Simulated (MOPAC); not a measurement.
# [CH9B7]2− ([closo-2-(Me)B7H6]2-) at PM6

Aim: the electrostatic solvation energy at fixed shape (COSMO, ethanol) of [CH9B7]2− ([closo-2-(Me)B7H6]2-) at PM6, from 2 runs. 

The calculation is run with MOPAC 23.2.5.

7 further runs of the same task are left out: 2 that didn't finish, 5 set aside as unsound or not needed.

**1. Starting point**

[CH9B7]2−: 17 atoms, total charge -2, spin state singlet. Geometry: relaxed at GFN2-xTB.

Some bond lengths: B1–B2 1.634 Å, B3–B4 1.798 Å, B2–B5 1.634 Å, B4–B5 1.636 Å, B4–B6 1.799 Å, B1–B7 1.634 Å, B4–B7 1.638 Å, B2–C9 1.665 Å, B1–H8 1.254 Å, C9–H10 1.104 Å, C9–H11 1.102 Å, C9–H12 1.103 Å, B3–H13 1.254 Å, B4–H14 1.257 Å, B5–H15 1.254 Å, B6–H16 1.254 Å. Some angles: B1–B2–B5 108.2°, B1–B2–C9 126.3°, B5–B2–C9 125.5°, B2–B1–B7 108.0°, B3–B4–B5 63.4°, B3–B4–B6 79.8°, B3–B4–B7 63.0°, B5–B4–B6 63.4°, B5–B4–B7 108.0°, B6–B4–B7 63.0°.

**2. Energy and forces at PM6**

Contents of run.mop:

```
PM6 CHARGE=-2 BONDS DISP 1SCF GRADIENTS SINGLET THREADS=1 AUX(PRECISION=6)
[closo-2-(Me)B7H6]2-, PM6

B     -0.334260 +1    -1.264920 +1    -0.305680 +1
B     -0.498750 +1     0.114880 +1     0.553560 +1
B     -0.331960 +1     0.282200 +1    -1.247710 +1
B      1.454930 +1     0.472710 +1    -1.191260 +1
B      0.603330 +1     1.190520 +1     0.006570 +1
B      1.190650 +1    -0.496100 +1     0.301250 +1
B      0.874620 +1    -1.047040 +1    -1.383950 +1
H     -1.012790 +1    -2.310090 +1    -0.162640 +1
C     -1.600830 +1     0.393050 +1     1.770060 +1
H     -2.161480 +1    -0.503240 +1     2.088520 +1
H     -2.364980 +1     1.131680 +1     1.478810 +1
H     -1.136910 +1     0.792980 +1     2.686940 +1
H     -1.158100 +1     0.704270 +1    -2.091110 +1
H      2.390440 +1     0.991310 +1    -1.851110 +1
H      0.775340 +1     2.359820 +1     0.425970 +1
H      2.021590 +1    -0.920180 +1     1.138620 +1
H      1.289160 +1    -1.891860 +1    -2.216850 +1
```

Launch:

```
$ mopac run.mop
```

run.out:

```text
MOPAC v23.2.5
PM6 CALCULATION RESULTS
[...]
           Empirical Formula: C H9 B7  =    17 atoms
      MOLECULAR POINT GROUP   :   C1
[...]
     SCF FIELD WAS ACHIEVED
[...]
                              SUM =         29.18296 KCAL/MOL = FINAL HEAT OF FORMATION
          TOTAL ENERGY            =       -630.85176 EV
          ELECTRONIC ENERGY       =      -3245.64565 EV
          CORE-CORE REPULSION     =       2614.79389 EV
          COSMO AREA              =        154.31 SQUARE ANGSTROMS
          COSMO VOLUME            =        153.26 CUBIC ANGSTROMS
          GRADIENT NORM           =        131.68428          =       31.93813 PER ATOM
          IONIZATION POTENTIAL    =         -0.616442 EV
          HOMO LUMO ENERGIES (EV) =          0.616  9.889
          NO. OF FILLED LEVELS    =         18
          MOLECULAR WEIGHT        =         96.7521         POINT GROUP:  C1
[...]
                             CARTESIAN COORDINATES
   1    B       -0.334260000    -1.264920000    -0.305680000
   2    B       -0.498750000     0.114880000     0.553560000
   3    B       -0.331960000     0.282200000    -1.247710000
   4    B        1.454930000     0.472710000    -1.191260000
   5    B        0.603330000     1.190520000     0.006570000
   6    B        1.190650000    -0.496100000     0.301250000
   7    B        0.874620000    -1.047040000    -1.383950000
   8    H       -1.012790000    -2.310090000    -0.162640000
   9    C       -1.600830000     0.393050000     1.770060000
  10    H       -2.161480000    -0.503240000     2.088520000
  11    H       -2.364980000     1.131680000     1.478810000
  12    H       -1.136910000     0.792980000     2.686940000
  13    H       -1.158100000     0.704270000    -2.091110000
[...]
              NET ATOMIC CHARGES AND DIPOLE CONTRIBUTIONS
  ATOM NO.   TYPE          CHARGE      No. of ELECS.   s-Pop       p-Pop
    1          B          -0.495109        3.4951     1.08685     2.40826
    2          B          -0.196546        3.1965     1.01730     2.17924
    3          B          -0.150973        3.1510     1.03447     2.11651
    4          B          -0.473601        3.4736     1.07954     2.39406
    5          B          -0.497161        3.4972     1.08660     2.41056
    6          B          -0.150321        3.1503     1.03442     2.11590
    7          B          -0.472642        3.4726     1.07969     2.39295
    8          H           0.106594        0.8934     0.89341
    9          C          -0.361155        4.3612     1.08461     3.27655
   10          H           0.074750        0.9252     0.92525
   11          H           0.078413        0.9216     0.92159
   12          H           0.077244        0.9228     0.92276
[...]
 DIPOLE           X         Y         Z       TOTAL
 POINT-CHG.    -2.232     0.571     2.466     3.375
 HYBRID        -0.431     0.122     0.472     0.651
 SUM           -2.663     0.693     2.939     4.026
[...]
 * JOB ENDED NORMALLY *
[...]
```

Wall time 0.04 s (1 thread of Arm Neoverse N1, shared host).

**3. The energy at PM6 (COSMO ethanol)**

Contents of mol.xyz:

```xyz
17

B     -0.334260    -1.264920    -0.305680
B     -0.498750     0.114880     0.553560
B     -0.331960     0.282200    -1.247710
B      1.454930     0.472710    -1.191260
B      0.603330     1.190520     0.006570
B      1.190650    -0.496100     0.301250
B      0.874620    -1.047040    -1.383950
H     -1.012790    -2.310090    -0.162640
C     -1.600830     0.393050     1.770060
H     -2.161480    -0.503240     2.088520
H     -2.364980     1.131680     1.478810
H     -1.136910     0.792980     2.686940
H     -1.158100     0.704270    -2.091110
H      2.390440     0.991310    -1.851110
H      0.775340     2.359820     0.425970
H      2.021590    -0.920180     1.138620
H      1.289160    -1.891860    -2.216850
```

Contents of run.py:

```python
from ase.calculators.mopac import MOPAC
from ase.io import read

mol = read("mol.xyz")
calc = MOPAC(label="job", method="PM6", task="1SCF GRADIENTS EPS=24.9 MULLIK BONDS AUX(PRECISION=6) THREADS=1", charge=-2)
mol.calc = calc
e = mol.get_potential_energy()
print(f"heat of formation: {e:.6f} eV")
print("heat of formation (kcal/mol): %.4f" % (calc.get_final_heat_of_formation() / 0.0433641153))
```

Launch:

```
$ export ASE_MOPAC_COMMAND="mopac PREFIX.mop > /dev/null 2>&1"
$ python run.py
```

What it wrote:

```text
heat of formation: -7.712069 eV
heat of formation (kcal/mol): -177.8445
```

The calculator wrote job.mop:

```
PM6 1SCF GRADIENTS EPS=24.9 MULLIK BONDS AUX(PRECISION=6) THREADS=1 DISP RELSCF=0.0001 CHARGE=-2 
Title: ASE calculation

 B  -0.33426 1 -1.26492 1 -0.30568 1
 B  -0.49875 1 0.11488 1 0.55356 1
 B  -0.33196 1 0.2822 1 -1.24771 1
 B  1.45493 1 0.47271 1 -1.19126 1
 B  0.60333 1 1.19052 1 0.00657 1
 B  1.19065 1 -0.4961 1 0.30125 1
 B  0.87462 1 -1.04704 1 -1.38395 1
 H  -1.01279 1 -2.31009 1 -0.16264 1
 C  -1.60083 1 0.39305 1 1.77006 1
 H  -2.16148 1 -0.50324 1 2.08852 1
 H  -2.36498 1 1.13168 1 1.47881 1
 H  -1.13691 1 0.79298 1 2.68694 1
 H  -1.1581 1 0.70427 1 -2.09111 1
 H  2.39044 1 0.99131 1 -1.85111 1
 H  0.77534 1 2.35982 1 0.42597 1
 H  2.02159 1 -0.92018 1 1.13862 1
 H  1.28916 1 -1.89186 1 -2.21685 1
```

It took 0.99 s on 1 thread of Arm Neoverse N1, shared host.

**4. What came out**

At PM6:

```
                                                 quantity            value
                                  gas phase: total energy     -23.18337 Eh
                                   gas phase: HOMO energy          0.62 eV
                                   gas phase: LUMO energy          9.89 eV
                                 gas phase: HOMO–LUMO gap          9.27 eV
     gas phase: heat of formation at this unrelaxed shape    29.2 kcal/mol
                      gas phase: largest force on an atom       2.123 eV/Å
                             COSMO, ethanol: total energy     -23.51329 Eh
                              COSMO, ethanol: HOMO energy         -7.96 eV
                              COSMO, ethanol: LUMO energy          1.31 eV
                            COSMO, ethanol: HOMO–LUMO gap          9.27 eV
COSMO, ethanol: heat of formation at this unrelaxed shape  -177.8 kcal/mol
                 COSMO, ethanol: largest force on an atom       2.042 eV/Å
         energy change from gas to solvent at fixed shape        -8.978 eV
```

In words: The solvent model (COSMO, ethanol) lowers the energy by 8.98 eV (−866 kJ/mol) at the same shape. It holds the electrostatic part alone, without cavity or dispersion terms. The largest force (COSMO, ethanol) is 2.04 eV/Å: the shape isn't a stationary point for this species at this level. The largest force (gas phase) is 2.12 eV/Å: the shape isn't a stationary point for this species at this level. Mulliken charges (COSMO, ethanol) run from -0.64 on B4 to +0.20 on H14.
